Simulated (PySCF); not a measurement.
# C10H11S radical: open-shell or spin-flip excitations

Wanted: open-shell or spin-flip excitations for C10H11S radical (`[S]c1ccc(C2CCC2)cc1`).

Programs: PySCF 2.14.0, with routines of our own; each step states its level. All values are computed. Atoms count from 0.

## (1) The starting structure

22 atoms, charge 0, multiplicity 2; geometry from: GFN2-xTB.

## (2) Open-shell or spin-flip excitations: unrestricted TDDFT PBE0/def2-SVP

The job: settings as JSON, then the geometry in Å.

```
{"job": {"kind": "uabs", "xc": "PBE0", "basis": "def2-SVP", "nstates": 10, "tda": false}, "charge": 0, "multiplicity": 2}
S      4.831548     0.423016    -0.485129
C      3.147880     0.114629    -0.342557
C      2.252594     1.162446    -0.086886
C      0.906392     0.908177     0.028848
C      0.402251    -0.388008    -0.103741
C     -1.059387    -0.653845     0.024876
C     -1.748533    -0.088607     1.290546
C     -2.730882     0.702722     0.415630
C     -1.993348     0.224224    -0.842822
C      1.298865    -1.425962    -0.359634
C      2.648977    -1.187369    -0.478454
H      2.638193     2.165515     0.016213
H      0.228611     1.725636     0.225423
H     -1.250895    -1.719581    -0.109822
H     -2.203024    -0.847122     1.923912
H     -1.093304     0.528701     1.901500
H     -2.721096     1.779432     0.572850
H     -3.758215     0.351820     0.481916
H     -2.601580    -0.337523    -1.548267
H     -1.470194     1.010563    -1.382635
H      0.926958    -2.435107    -0.466058
H      3.337778    -1.994370    -0.676557
```

With the program's defaults for keys left out, this is: unrestricted TDDFT PBE0/def2-SVP, vertical, gas phase, core orbitals frozen in the response.

Started as:

```sh
> OMP_NUM_THREADS=1 python excited_run.py task.json out
```

The driver reads the jobs from task.json and runs them one after another.

Log:

```text
coarse grid: 19304 points
cycle   1  E = -784.6778558885  dE =  1.744e+00  |g| = 2.555e-01  |ddm| = 4.082e+00
cycle   2  E = -784.6879728401  dE = -1.012e-02  |g| = 2.652e-01  |ddm| = 8.738e-01
cycle   3  E = -784.7255556769  dE = -3.758e-02  |g| = 5.373e-02  |ddm| = 4.263e-01
cycle   4  E = -784.7272095266  dE = -1.654e-03  |g| = 2.893e-02  |ddm| = 1.144e-01
cycle   5  E = -784.7277925120  dE = -5.830e-04  |g| = 8.963e-03  |ddm| = 6.531e-02
cycle   6  E = -784.7278858136  dE = -9.330e-05  |g| = 5.699e-03  |ddm| = 2.301e-02
cycle   7  E = -784.7279235005  dE = -3.769e-05  |g| = 3.074e-03  |ddm| = 1.662e-02
cycle   8  E = -784.7279326901  dE = -9.190e-06  |g| = 1.532e-03  |ddm| = 7.285e-03
final grid: 182920 points
cycle   9  E = -784.8244615727  dE = -5.368e-05  |g| = 7.149e-03  |ddm| = 6.418e-02
cycle  10  E = -784.8244290882  dE =  3.248e-05  |g| = 1.028e-02  |ddm| = 2.394e-02
cycle  11  E = -784.8244915989  dE = -6.251e-05  |g| = 1.349e-03  |ddm| = 1.611e-02
cycle  12  E = -784.8244926759  dE = -1.077e-06  |g| = 4.486e-04  |ddm| = 2.183e-03
cycle  13  E = -784.8244928964  dE = -2.206e-07  |g| = 2.335e-04  |ddm| = 8.743e-04
cycle  14  E = -784.8244930254  dE = -1.290e-07  |g| = 1.630e-04  |ddm| = 7.793e-04
cycle  15  E = -784.8244930979  dE = -7.246e-08  |g| = 5.918e-05  |ddm| = 7.120e-04
cycle  16  E = -784.8244931109  dE = -1.302e-08  |g| = 2.656e-05  |ddm| = 3.480e-04
cycle  17  E = -784.8244931130  dE = -2.109e-09  |g| = 1.422e-05  |ddm| = 1.361e-04
cycle  18  E = -784.8244931136  dE = -5.748e-10  |g| = 1.082e-05  |ddm| = 6.727e-05
converged SCF energy = -784.8244931136

Static polarisability (au): isotropic 124.321, principal 71.601 106.570 194.791

<S^2> of the reference = 0.7726 (exact 0.7500)

Excitations
state   eV       nm        f      <S^2>   main configurations
  1   0.4476   2770.0   0.00000   0.778   Hb->Lb 0.98
  2   2.8195    439.7   0.00292   0.846   H-1b->Lb 0.96
  3   3.0186    410.7   0.07898   0.934   H-2b->Lb 0.81
  4   4.0704    304.6   0.00206   0.797   H-6b->Lb 0.48, H-3b->Lb 0.33, H-5b->Lb 0.14
  5   4.1061    302.0   0.09782   2.234   H-1b->L+1b 0.24, H-2a->La 0.21, H-2a->L+1a 0.14, H-2b->Lb 0.11
  6   4.5210    274.2   0.00187   0.834   H-3b->Lb 0.62, H-6b->Lb 0.25, H-5b->Lb 0.09
  7   4.5350    273.4   0.01402   1.231   Ha->La 0.55, Ha->L+1a 0.32
  8   4.6089    269.0   0.00004   2.553   H-1a->La 0.53, H-1a->L+1a 0.22, Hb->L+1b 0.12, Hb->L+2b 0.11
  9   4.7113    263.2   0.00002   1.401   Hb->L+1b 0.79, H-1a->La 0.09, H-1a->L+1a 0.09
 10   4.7586    260.5   0.02251   1.051   H-4b->Lb 0.79
```

Wall time 4.3 min (1 thread of Arm Neoverse N1, shared host); peak memory 0.91 GiB.

Key values:

| quantity | value |
| --- | --- |
| ⟨S²⟩ | 0.773 |

Löwdin spin populations:

S0 0.75; C1 -0.06; C2 0.13; C3 -0.07; C4 0.16; C5 0.00; C6 0.01; C7 0.00; C8 0.01; C9 -0.07; C10 0.14; H11 0.00; H12 0.00; H13 0.00; H14 0.00; H15 0.00; H16 0.00; H17 0.00; H18 0.00; H19 0.00; H20 0.00; H21 0.00

## (3) Open-shell or spin-flip excitations: unrestricted TDDFT B97-2/STO-3G

The job, as its differences from that of step 2:

```diff
@@ -1,2 +1,2 @@
-{"job": {"kind": "uabs", "xc": "PBE0", "basis": "def2-SVP", "nstates": 10, "tda": false}, "charge": 0, "multiplicity": 2}
+{"job": {"kind": "uabs", "xc": "B97-2", "basis": "STO-3G", "nstates": 4, "tda": false, "scf": {"diis": false, "max_cycle": 92}}, "charge": 0, "multiplicity": 2}
 S      4.831548     0.423016    -0.485129
```

Level: unrestricted TDDFT B97-2/STO-3G, vertical, gas phase, core orbitals frozen in the response.

Log:

```text
final grid: 182920 points
cycle   1  E = -776.6985777922  dE =  1.764e+00  |g| = 2.020e-01  |ddm| = 4.609e+00
cycle   2  E = -776.6830557854  dE =  1.552e-02  |g| = 2.717e-01  |ddm| = 9.709e-01
cycle   3  E = -776.5803732470  dE =  1.027e-01  |g| = 4.220e-01  |ddm| = 1.276e+00
cycle   4  E = -774.1991136424  dE =  2.381e+00  |g| = 1.309e+00  |ddm| = 3.210e+00
cycle   5  E = -771.1123550752  dE =  3.087e+00  |g| = 1.916e+00  |ddm| = 5.331e+00
cycle   6  E = -738.8490714571  dE =  3.226e+01  |g| = 4.859e+00  |ddm| = 1.239e+01
cycle   7  E = -715.5274646431  dE =  2.332e+01  |g| = 4.453e+00  |ddm| = 1.740e+01
cycle   8  E = -682.5387178120  dE =  3.299e+01  |g| = 3.837e+00  |ddm| = 2.085e+01
cycle   9  E = -699.1145254607  dE = -1.658e+01  |g| = 3.286e+00  |ddm| = 2.189e+01
cycle  10  E = -671.8504467874  dE =  2.726e+01  |g| = 2.791e+00  |ddm| = 2.306e+01
[... 72 cycles left out ...]
cycle  83  E = -646.2326723253  dE = -1.245e+01  |g| = 2.163e+00  |ddm| = 2.420e+01
cycle  84  E = -633.7834849730  dE =  1.245e+01  |g| = 2.882e+00  |ddm| = 2.420e+01
cycle  85  E = -646.2326723253  dE = -1.245e+01  |g| = 2.163e+00  |ddm| = 2.420e+01
cycle  86  E = -633.7834849730  dE =  1.245e+01  |g| = 2.882e+00  |ddm| = 2.420e+01
cycle  87  E = -646.2326723253  dE = -1.245e+01  |g| = 2.163e+00  |ddm| = 2.420e+01
cycle  88  E = -633.7834849730  dE =  1.245e+01  |g| = 2.882e+00  |ddm| = 2.420e+01
cycle  89  E = -646.2326723253  dE = -1.245e+01  |g| = 2.163e+00  |ddm| = 2.420e+01
cycle  90  E = -633.7834849730  dE =  1.245e+01  |g| = 2.882e+00  |ddm| = 2.420e+01
cycle  91  E = -646.2326723253  dE = -1.245e+01  |g| = 2.163e+00  |ddm| = 2.420e+01
cycle  92  E = -633.7834849730  dE =  1.245e+01  |g| = 2.882e+00  |ddm| = 2.420e+01
SCF not converged, last energy = -633.7834849730
```

Run time: 2.2 min. Hardware: 1 thread of Arm Neoverse N1, shared host; peak memory 0.57 GiB.

Diagnosis: The SCF swings between two densities 12.45 Eh apart: plain iteration without DIIS overshoots. Cure: turn DIIS on. Numbers printed on the way are no properties of the molecule.

## (4) Results

| quantity | value |
| --- | --- |
| lowest and brightest state of pure spin (step 2, unrestricted TDDFT PBE0/def2-SVP) | 0.45 eV; 3.02 eV, f = 0.079 |
| runs | 1 failed, 0 ended on unsound input |

States whose ⟨S²⟩ lies well above the reference's are mixtures of spin states, an artefact of the unrestricted response, and are left out of the summary.
